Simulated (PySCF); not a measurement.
# C₃H₇AlClN: NMR shifts at several levels of theory

Aim: compute the NMR shifts of C₃H₇AlClN (`CCC#[N+][AlH2-][Cl]`) at several levels, and see how far they spread and what each costs.

Programs: PySCF 2.14.0, with density-fitted response routines of our own. Each step states its level of theory. These are calculated values for one molecule in the gas phase, unless marked as measured. Atoms count from 0, in the outputs and in this text.

## (1) The molecule as given

13 atoms, charge 0, multiplicity 1; geometry from: GFN2-xTB. The atoms were then displaced at random by about 0.01 Å, so the start is not that level's minimum.

Bonds of the start (Å): C0–C1 1.50, C1–C2 1.41, C2–N3 1.20, N3–Al4 1.97, Al4–Cl5 2.05, C0–H6 1.09, C0–H7 1.09, C0–H8 1.11, C1–H9 1.09, C1–H10 1.11, Al4–H11 1.58, Al4–H12 1.52.

## (2) Geometry optimisation at PBE0-D3(BJ)/def2-SVP

What the job is given:

```
{"job": {"xc": "PBE0", "basis": "def2-SVP", "d3": "d3bj", "grid": 1, "shake": 0.01, "kind": "geom"}, "charge": 0, "multiplicity": 1}
C     -2.006510     0.487710    -0.375910
C     -1.370480    -0.783380     0.112950
C      0.005880    -0.768430    -0.211380
N      1.171580    -0.718290    -0.484020
Al     2.892350     0.228940    -0.311580
Cl     2.425070     1.991350    -1.255030
H     -1.946160     0.586420    -1.461570
H     -3.059910     0.520370    -0.100840
H     -1.543250     1.387150     0.076680
H     -1.831210    -1.657790    -0.336870
H     -1.469830    -0.870420     1.210240
H      2.869890     0.285570     1.263700
H      3.868390    -0.706070    -0.997930
```

Started as:

```sh
$ OMP_NUM_THREADS=1 python probes_run.py task.json out
```

This one command runs all jobs of the session in turn.

The log of the run:

```text
step   0  E = -875.15041224  max force = 0.120186
step   1  E = -875.16351645  max force = 0.022684
step   2  E = -875.16453582  max force = 0.004022
step   3  E = -875.16515368  max force = 0.012478
step   4  E = -875.16538987  max force = 0.003259
step   5  E = -875.16557689  max force = 0.003333
step   6  E = -875.16567940  max force = 0.003443
step   7  E = -875.16576677  max force = 0.002051
step   8  E = -875.16580118  max force = 0.001589
step   9  E = -875.16581165  max force = 0.001474
step  10  E = -875.16581149  max force = 0.001480
step  11  E = -875.16580979  max force = 0.001596
step  12  E = -875.16580792  max force = 0.001647
step  13  E = -875.16580658  max force = 0.001691
step  14  E = -875.16580628  max force = 0.001695
step  15  E = -875.16580606  max force = 0.001702
step  16  E = -875.16580589  max force = 0.001706
step  17  E = -875.16580568  max force = 0.001713
step  18  E = -875.16580549  max force = 0.001719
step  19  E = -875.16580530  max force = 0.001724
step  20  E = -875.16580511  max force = 0.001731
step  21  E = -875.16580493  max force = 0.001737
step  22  E = -875.16580475  max force = 0.001743
step  23  E = -875.16580458  max force = 0.001748
step  24  E = -875.16580441  max force = 0.001754
step  25  E = -875.16580425  max force = 0.001758
step  26  E = -875.16580408  max force = 0.001764
step  27  E = -875.16580393  max force = 0.001768
step  28  E = -875.16580377  max force = 0.001774
step  29  E = -875.16580362  max force = 0.001777
step  30  E = -875.16580346  max force = 0.001783
step  31  E = -875.16580331  max force = 0.001786
step  32  E = -875.16580317  max force = 0.001791
step  33  E = -875.16580303  max force = 0.001794
step  34  E = -875.16580289  max force = 0.001799
step  35  E = -875.16580276  max force = 0.001803
step  36  E = -875.16580263  max force = 0.001805
step  37  E = -875.16580250  max force = 0.001810
step  38  E = -875.16580237  max force = 0.001813
step  39  E = -875.16580224  max force = 0.001817
step  40  E = -875.16580212  max force = 0.001822
step  41  E = -875.16580200  max force = 0.001824
step  42  E = -875.16580194  max force = 0.001828
step  43  E = -875.16580191  max force = 0.001829
step  44  E = -875.16580184  max force = 0.001832
step  45  E = -875.16580181  max force = 0.001833
optimisation not converged
```

Wall time 4.6 min (1 thread of Arm Neoverse V1, shared host); peak memory 0.52 GiB.

Relaxation path: (not every step is listed)

| step | energy from step 0 (eV) | largest force component (eV/Å) |
| --- | --- | --- |
| 0 | 0.0000 | 6.1802 |
| 1 | -0.3566 | 1.1665 |
| 2 | -0.3843 | 0.2068 |
| 3 | -0.4011 | 0.6416 |
| 4 | -0.4076 | 0.1676 |
| 5 | -0.4127 | 0.1714 |
| 6 | -0.4154 | 0.1770 |
| 7 | -0.4178 | 0.1055 |
| 8 | -0.4188 | 0.0817 |
| 11 | -0.4190 | 0.0821 |
| 14 | -0.4189 | 0.0872 |
| 17 | -0.4189 | 0.0881 |
| 20 | -0.4189 | 0.0890 |
| 23 | -0.4188 | 0.0899 |
| 26 | -0.4188 | 0.0907 |
| 29 | -0.4188 | 0.0914 |
| 32 | -0.4188 | 0.0921 |
| 35 | -0.4188 | 0.0927 |
| 38 | -0.4188 | 0.0932 |
| 40 | -0.4188 | 0.0937 |
| 41 | -0.4188 | 0.0938 |
| 42 | -0.4188 | 0.0940 |
| 43 | -0.4188 | 0.0941 |
| 44 | -0.4188 | 0.0942 |
| 45 | -0.4188 | 0.0943 |

Distances of close pairs at the start and the end, largest changes first:

```
   bond  before (Å)  after (Å)  change (Å)
Al4–Cl5       2.053      2.151      +0.098
Al4–H12       1.516      1.591      +0.075
 N3–Al4       1.972      2.024      +0.052
  C2–N3       1.198      1.151      -0.047
  C1–C2       1.414      1.451      +0.037
  C0–C1       1.503      1.529      +0.026
Al4–H11       1.576      1.593      +0.017
  C1–H9       1.086      1.102      +0.016
```

The end geometry stands in the next job.

The optimisation stopped before it met its thresholds, so this geometry is not quite a stationary point, and what follows inherits that.

```
                         at the end point                value
  point group (found at 0.08 Å tolerance)                   C1
rotational constants (GHz, main isotopes)  4.149, 0.906, 0.760
                        dipole moment (D)                 9.13
```

## (3) Shielding tensors: PBE0/6-31G*

What the job is given:

```
{"job": {"kind": "nmr", "xc": "PBE0", "basis": "6-31G*", "pop": true}, "charge": 0, "multiplicity": 1}
C     -2.198673     0.522678    -0.419082
C     -1.437641    -0.702148     0.089788
C     -0.001123    -0.548410    -0.043619
N      1.131549    -0.379321    -0.162045
Al     3.099636     0.084349    -0.255484
Cl     2.875412     1.919427    -1.355445
H     -1.992612     0.704057    -1.482881
H     -3.277449     0.356984    -0.297067
H     -1.919516     1.423974     0.143837
H     -1.723335    -1.613990    -0.459764
H     -1.646632    -0.894447     1.154932
H      3.414749     0.255176     1.296739
H      3.683390    -1.144171    -1.081636
```

Method: GIAO PBE0/6-31G* NMR shielding, non-relativistic, gas phase.

The log of the run:

```text
coarse grid: 11912 points
cycle   1  E = -875.4646383529  dE =  3.380e-01  |g| = 4.474e-01  |ddm| = 3.190e+00
cycle   2  E = -875.3734356459  dE =  9.120e-02  |g| = 8.148e-01  |ddm| = 1.075e+00
cycle   3  E = -875.5175165411  dE = -1.441e-01  |g| = 1.635e-01  |ddm| = 6.122e-01
cycle   4  E = -875.5238157406  dE = -6.299e-03  |g| = 3.755e-02  |ddm| = 1.702e-01
cycle   5  E = -875.5241641575  dE = -3.484e-04  |g| = 5.403e-03  |ddm| = 3.618e-02
cycle   6  E = -875.5241712522  dE = -7.095e-06  |g| = 1.526e-03  |ddm| = 6.461e-03
final grid: 105856 points
cycle   7  E = -875.4647142590  dE = -1.523e-05  |g| = 6.210e-03  |ddm| = 1.659e-02
cycle   8  E = -875.4647122642  dE =  1.995e-06  |g| = 6.911e-03  |ddm| = 1.116e-02
cycle   9  E = -875.4647242440  dE = -1.198e-05  |g| = 1.383e-03  |ddm| = 5.929e-03
cycle  10  E = -875.4647246517  dE = -4.077e-07  |g| = 2.790e-04  |ddm| = 1.018e-03
cycle  11  E = -875.4647246686  dE = -1.686e-08  |g| = 4.666e-05  |ddm| = 2.404e-04
cycle  12  E = -875.4647246692  dE = -5.866e-10  |g| = 1.193e-05  |ddm| = 5.376e-05
converged SCF energy = -875.4647246692

GIAO shielding tensors (ppm)
atom      isotropic    diamagn.    paramagn.     s11        s22        s33       span
  0 C      183.807     246.339     -62.532    175.770    180.393    195.258     19.489
  1 C      182.916     248.138     -65.222    169.334    183.242    196.172     26.838
  2 C       79.145     268.505    -189.360    -16.666    -14.775    268.875    285.540
  3 N       54.935     329.728    -274.793    -80.630    -74.501    319.937    400.567
  4 Al     484.190     797.207    -313.017    439.580    488.862    524.128     84.548
  5 Cl    1017.846    1149.570    -131.723    936.222   1042.010   1075.307    139.085
  6 H       30.423      29.023       1.399     26.465     28.914     35.890      9.424
  7 H       30.730      27.960       2.770     26.124     28.228     37.837     11.713
  8 H       30.417      29.342       1.076     26.459     28.924     35.870      9.411
  9 H       29.631      28.400       1.232     24.787     28.477     35.631     10.844
 10 H       29.597      28.974       0.623     24.767     28.482     35.542     10.775
 11 H       27.322      29.276      -1.954     24.269     25.377     32.319      8.050
 12 H       27.413      28.631      -1.219     24.324     25.328     32.586      8.263
```

Run time: 11 s. Hardware: 1 thread of Arm Neoverse V1, shared host; peak memory 0.6 GiB.

The references, computed at this level on geometries of the same kind, shield at (ppm): 1H TMS 31.96, 13C TMS 194.1, 15N NH3 259.4, 27Al AlH4- 535.8, 35Cl HCl 930. Their shielding less the atom's gives the shift. The references are single molecules in the gas phase, so shifts against H2O, NH3, PH3, H3PO4 or CFCl3 are not on the usual liquid scales and can be off by tens of ppm. Shifts against hydride references such as AlH4− lie on their own scale. Atoms listed in one row are averaged.

```
     atoms                               environment  σ (ppm)  δ (ppm)
        C2                     nitrilium-type carbon     79.1    115.0
        C1                    sp3 CH2 α to a nitrile    182.9     11.2
        C0                             methyl carbon    183.8     10.3
  H11, H12  hydrogen on an aluminium bonded to Cl, N    27.37     4.60
   H9, H10     hydrogen on an sp3 CH2 α to a nitrile    29.61     2.35
H6, H7, H8               hydrogen on a methyl carbon    30.52     1.44
        N3          donor nitrogen of a Lewis adduct     54.9    204.4
       Al4            aluminium bonded to Cl, N, 2 H    484.2     51.6
       Cl5                     chlorine bonded to Al     1018      -88
```

The run also stored atomic charges by several schemes (e):

```csv
atoms,Mulliken,IAO,Hirshfeld,ESP fit
C0,-0.54,-0.41,-0.08,-0.28
C1,-0.42,-0.29,0.00,0.05
C2,0.40,0.27,0.19,0.32
N3,-0.35,-0.18,-0.08,-0.30
Al4,0.38,0.61,0.30,0.60
Cl5,-0.39,-0.43,-0.29,-0.38
```

Mayer bond orders: C0–C1 0.98, C1–C2 1.01, C2–N3 2.64, N3–Al4 0.44, Al4–Cl5 0.91.

## (4) NMR shieldings: PBE0/6-311+G(2d,p)

Settings changed since step 3:

```diff
@@ -1,2 +1,2 @@
-{"job": {"kind": "nmr", "xc": "PBE0", "basis": "6-31G*", "pop": true}, "charge": 0, "multiplicity": 1}
+{"job": {"kind": "nmr", "xc": "PBE0", "basis": "6-311+G(2d,p)", "pop": true}, "charge": 0, "multiplicity": 1}
 C     -2.198673     0.522678    -0.419082
```

Method: GIAO PBE0/6-311+G(2d,p) NMR shielding, non-relativistic, gas phase.

The log of the run:

```text
coarse grid: 11912 points
cycle   1  E = -875.5078415135  dE =  3.062e-01  |g| = 4.737e-01  |ddm| = 3.604e+00
cycle   2  E = -875.4036317432  dE =  1.042e-01  |g| = 8.728e-01  |ddm| = 1.416e+00
cycle   3  E = -875.5610079454  dE = -1.574e-01  |g| = 1.717e-01  |ddm| = 5.854e-01
cycle   4  E = -875.5669520888  dE = -5.944e-03  |g| = 5.490e-02  |ddm| = 2.063e-01
cycle   5  E = -875.5676312710  dE = -6.792e-04  |g| = 6.318e-03  |ddm| = 6.047e-02
cycle   6  E = -875.5676397245  dE = -8.454e-06  |g| = 1.892e-03  |ddm| = 1.153e-02
final grid: 105856 points
cycle   7  E = -875.5714148458  dE = -3.760e-05  |g| = 6.355e-03  |ddm| = 6.250e-02
cycle   8  E = -875.5714103467  dE =  4.499e-06  |g| = 7.646e-03  |ddm| = 1.164e-02
cycle   9  E = -875.5714239832  dE = -1.364e-05  |g| = 1.966e-03  |ddm| = 6.423e-03
cycle  10  E = -875.5714247699  dE = -7.867e-07  |g| = 3.296e-04  |ddm| = 1.307e-03
cycle  11  E = -875.5714247920  dE = -2.205e-08  |g| = 6.145e-05  |ddm| = 3.506e-04
cycle  12  E = -875.5714247929  dE = -9.129e-10  |g| = 1.600e-05  |ddm| = 9.142e-05
converged SCF energy = -875.5714247929

GIAO shielding tensors (ppm)
atom      isotropic    diamagn.    paramagn.     s11        s22        s33       span
  0 C      176.524     244.960     -68.436    169.058    172.430    188.085     19.027
  1 C      174.846     239.520     -64.674    161.180    175.581    187.778     26.598
  2 C       59.229     276.449    -217.219    -45.739    -44.014    267.441    313.179
  3 N       31.379     325.204    -293.825   -113.295   -108.894    316.326    429.620
  4 Al     439.693     790.565    -350.872    382.644    449.076    487.359    104.715
  5 Cl     989.469    1147.853    -158.384    907.702   1020.623   1040.084    132.382
  6 H       30.071      29.838       0.233     26.231     28.386     35.596      9.364
  7 H       30.303      27.978       2.324     25.859     27.541     37.509     11.650
  8 H       30.064      30.169      -0.105     26.239     28.383     35.570      9.332
  9 H       29.064      29.396      -0.332     24.118     27.788     35.286     11.167
 10 H       29.035      29.400      -0.365     24.101     27.793     35.211     11.110
 11 H       26.985      27.877      -0.892     24.127     25.019     31.809      7.682
 12 H       27.071      27.363      -0.291     24.127     25.005     32.082      7.955
```

Run time: 39 s. Hardware: 1 thread of Arm Neoverse V1, shared host; peak memory 0.95 GiB.

This run: δ C2 127.2, C1 11.6, C0 9.9, N3 230.5, H11 4.48, H9 2.46 ppm (means over like atoms).

## (5) NMR shieldings: PBE0/def2-SVP

Settings changed since step 4:

```diff
@@ -1,2 +1,2 @@
-{"job": {"kind": "nmr", "xc": "PBE0", "basis": "6-311+G(2d,p)", "pop": true}, "charge": 0, "multiplicity": 1}
+{"job": {"kind": "nmr", "xc": "PBE0", "basis": "def2-SVP", "pop": true}, "charge": 0, "multiplicity": 1}
 C     -2.198673     0.522678    -0.419082
```

With the program's defaults for keys left out, this is: GIAO PBE0/def2-SVP NMR shielding, non-relativistic, gas phase.

The log of the run:

```text
coarse grid: 11912 points
cycle   1  E = -874.9984181269  dE =  2.884e-01  |g| = 4.456e-01  |ddm| = 3.558e+00
cycle   2  E = -874.9040188962  dE =  9.440e-02  |g| = 8.254e-01  |ddm| = 1.128e+00
cycle   3  E = -875.0496778413  dE = -1.457e-01  |g| = 1.588e-01  |ddm| = 6.386e-01
cycle   4  E = -875.0554118580  dE = -5.734e-03  |g| = 3.828e-02  |ddm| = 1.770e-01
cycle   5  E = -875.0557736045  dE = -3.617e-04  |g| = 6.047e-03  |ddm| = 3.849e-02
cycle   6  E = -875.0557823189  dE = -8.714e-06  |g| = 1.578e-03  |ddm| = 7.090e-03
final grid: 105856 points
cycle   7  E = -875.1568942287  dE = -1.768e-05  |g| = 6.221e-03  |ddm| = 1.943e-02
cycle   8  E = -875.1568917845  dE =  2.444e-06  |g| = 6.981e-03  |ddm| = 1.121e-02
cycle   9  E = -875.1569041405  dE = -1.236e-05  |g| = 1.303e-03  |ddm| = 6.054e-03
cycle  10  E = -875.1569045017  dE = -3.612e-07  |g| = 2.609e-04  |ddm| = 9.743e-04
cycle  11  E = -875.1569045164  dE = -1.465e-08  |g| = 4.623e-05  |ddm| = 2.455e-04
cycle  12  E = -875.1569045169  dE = -5.714e-10  |g| = 1.119e-05  |ddm| = 6.144e-05
converged SCF energy = -875.1569045169

GIAO shielding tensors (ppm)
atom      isotropic    diamagn.    paramagn.     s11        s22        s33       span
  0 C      184.255     244.465     -60.210    176.726    181.311    194.729     18.004
  1 C      184.431     251.230     -66.799    170.826    185.229    197.238     26.411
  2 C       74.594     282.151    -207.557    -22.515    -20.702    267.000    289.515
  3 N       47.960     323.615    -275.655    -90.119    -84.842    318.841    408.960
  4 Al     474.518     794.150    -319.632    420.892    486.063    516.600     95.707
  5 Cl    1015.043    1148.685    -133.641    936.134   1046.323   1062.673    126.539
  6 H       29.988      29.919       0.068     25.954     28.318     35.692      9.738
  7 H       30.247      26.760       3.487     25.665     27.347     37.729     12.064
  8 H       29.981      30.637      -0.656     25.951     28.330     35.662      9.711
  9 H       29.098      28.495       0.603     24.091     27.653     35.551     11.460
 10 H       29.069      29.915      -0.846     24.076     27.664     35.467     11.391
 11 H       27.143      28.986      -1.843     24.184     25.185     32.062      7.878
 12 H       27.239      28.256      -1.017     24.246     25.139     32.333      8.087
```

Wall time 12 s (1 thread of Arm Neoverse V1, shared host); peak memory 0.68 GiB.

Key values: δ C2 119.1, C0 9.5, C1 9.3, N3 221.9, H11 4.15, H9 2.26 ppm (means over like atoms).

## (6) NMR shieldings: PBE0/def2-TZVP

Settings changed since step 5:

```diff
@@ -1,2 +1,2 @@
-{"job": {"kind": "nmr", "xc": "PBE0", "basis": "def2-SVP", "pop": true}, "charge": 0, "multiplicity": 1}
+{"job": {"kind": "nmr", "xc": "PBE0", "basis": "def2-TZVP", "pop": true}, "charge": 0, "multiplicity": 1}
 C     -2.198673     0.522678    -0.419082
```

With the program's defaults for keys left out, this is: GIAO PBE0/def2-TZVP NMR shielding, non-relativistic, gas phase.

The log of the run:

```text
coarse grid: 11912 points
cycle   1  E = -875.5377475824  dE =  3.183e-01  |g| = 4.702e-01  |ddm| = 2.669e+00
cycle   2  E = -875.4363586690  dE =  1.014e-01  |g| = 8.694e-01  |ddm| = 9.712e-01
cycle   3  E = -875.5911275068  dE = -1.548e-01  |g| = 1.702e-01  |ddm| = 4.951e-01
cycle   4  E = -875.5970205959  dE = -5.893e-03  |g| = 5.339e-02  |ddm| = 1.336e-01
cycle   5  E = -875.5976366231  dE = -6.160e-04  |g| = 6.629e-03  |ddm| = 3.391e-02
cycle   6  E = -875.5976457104  dE = -9.087e-06  |g| = 2.347e-03  |ddm| = 6.634e-03
final grid: 105856 points
cycle   7  E = -875.5886535139  dE = -4.165e-05  |g| = 6.972e-03  |ddm| = 6.469e-02
cycle   8  E = -875.5886480529  dE =  5.461e-06  |g| = 8.302e-03  |ddm| = 8.690e-03
cycle   9  E = -875.5886638590  dE = -1.581e-05  |g| = 2.227e-03  |ddm| = 5.074e-03
cycle  10  E = -875.5886648605  dE = -1.002e-06  |g| = 3.954e-04  |ddm| = 1.186e-03
cycle  11  E = -875.5886648921  dE = -3.158e-08  |g| = 6.709e-05  |ddm| = 2.277e-04
cycle  12  E = -875.5886648932  dE = -1.061e-09  |g| = 1.830e-05  |ddm| = 6.333e-05
cycle  13  E = -875.5886648933  dE = -8.777e-11  |g| = 2.694e-06  |ddm| = 1.630e-05
converged SCF energy = -875.5886648933

GIAO shielding tensors (ppm)
atom      isotropic    diamagn.    paramagn.     s11        s22        s33       span
  0 C      175.892     244.383     -68.491    168.302    171.737    187.635     19.333
  1 C      174.061     241.597     -67.536    160.269    174.757    187.156     26.886
  2 C       57.940     277.134    -219.194    -47.801    -45.705    267.326    315.127
  3 N       29.435     310.971    -281.536   -116.267   -111.450    316.022    432.289
  4 Al     440.235     796.732    -356.496    384.014    449.650    487.042    103.028
  5 Cl     991.501    1149.412    -157.911    905.275   1026.528   1042.699    137.424
  6 H       30.016      29.287       0.729     26.191     28.352     35.506      9.316
  7 H       30.247      27.561       2.686     25.781     27.515     37.446     11.665
  8 H       30.009      29.695       0.314     26.193     28.349     35.484      9.291
  9 H       29.022      28.487       0.535     24.111     27.761     35.196     11.085
 10 H       28.995      28.968       0.027     24.103     27.765     35.117     11.014
 11 H       26.985      29.031      -2.046     24.136     24.959     31.860      7.724
 12 H       27.071      28.463      -1.391     24.135     24.957     32.122      7.988
```

Wall time 36 s (1 thread of Arm Neoverse V1, shared host); peak memory 1 GiB.

In short: δ C2 128.7, C1 12.6, C0 10.8, N3 236.5, H11 4.45, H9 2.47 ppm (means over like atoms).

## (7) Nuclear shieldings: PBE0/cc-pVDZ

Settings changed since step 6:

```diff
@@ -1,2 +1,2 @@
-{"job": {"kind": "nmr", "xc": "PBE0", "basis": "def2-TZVP", "pop": true}, "charge": 0, "multiplicity": 1}
+{"job": {"kind": "nmr", "xc": "PBE0", "basis": "cc-pVDZ", "pop": true}, "charge": 0, "multiplicity": 1}
 C     -2.198673     0.522678    -0.419082
```

With the program's defaults for keys left out, this is: GIAO PBE0/cc-pVDZ NMR shielding, non-relativistic, gas phase.

The log of the run:

```text
coarse grid: 11912 points
cycle   1  E = -875.4337545239  dE =  3.784e-01  |g| = 4.472e-01  |ddm| = 6.489e+00
cycle   2  E = -875.3394073471  dE =  9.435e-02  |g| = 8.258e-01  |ddm| = 1.922e+00
cycle   3  E = -875.4861682626  dE = -1.468e-01  |g| = 1.615e-01  |ddm| = 1.066e+00
cycle   4  E = -875.4922462791  dE = -6.078e-03  |g| = 3.740e-02  |ddm| = 3.115e-01
cycle   5  E = -875.4925927268  dE = -3.464e-04  |g| = 5.875e-03  |ddm| = 6.822e-02
cycle   6  E = -875.4926012870  dE = -8.560e-06  |g| = 1.561e-03  |ddm| = 1.310e-02
final grid: 105856 points
cycle   7  E = -875.5129796278  dE = -1.541e-05  |g| = 6.579e-03  |ddm| = 4.654e-02
cycle   8  E = -875.5129763276  dE =  3.300e-06  |g| = 7.561e-03  |ddm| = 2.435e-02
cycle   9  E = -875.5129905209  dE = -1.419e-05  |g| = 1.790e-03  |ddm| = 1.286e-02
cycle  10  E = -875.5129912114  dE = -6.904e-07  |g| = 2.421e-04  |ddm| = 2.158e-03
cycle  11  E = -875.5129912245  dE = -1.316e-08  |g| = 4.589e-05  |ddm| = 4.308e-04
cycle  12  E = -875.5129912251  dE = -5.734e-10  |g| = 1.265e-05  |ddm| = 1.001e-04
converged SCF energy = -875.5129912251

GIAO shielding tensors (ppm)
atom      isotropic    diamagn.    paramagn.     s11        s22        s33       span
  0 C      185.615     245.053     -59.437    177.310    182.271    197.265     19.955
  1 C      183.832     249.212     -65.380    169.061    184.829    197.607     28.546
  2 C       75.878     274.712    -198.834    -21.223    -19.418    268.274    289.497
  3 N       49.691     326.675    -276.983    -87.829    -82.144    319.047    406.875
  4 Al     493.972     797.095    -303.123    454.405    497.292    530.219     75.815
  5 Cl    1018.867    1149.797    -130.930    939.231   1040.253   1077.116    137.885
  6 H       29.854      29.769       0.086     25.936     28.238     35.389      9.453
  7 H       30.129      26.625       3.504     25.667     27.375     37.345     11.678
  8 H       29.847      30.499      -0.652     25.932     28.244     35.364      9.432
  9 H       28.954      28.262       0.691     24.082     27.593     35.186     11.104
 10 H       28.920      29.475      -0.556     24.061     27.601     35.097     11.036
 11 H       27.013      29.299      -2.286     24.011     24.847     32.182      8.171
 12 H       27.103      28.690      -1.586     24.039     24.821     32.450      8.412
```

It took 14 s on 1 thread of Arm Neoverse V1, shared host; peak memory 0.69 GiB.

In short: δ C2 120.9, C1 12.9, C0 11.1, N3 223.4, H11 4.23, H9 2.35 ppm (means over like atoms).

(Continued in part 2 of 2.)
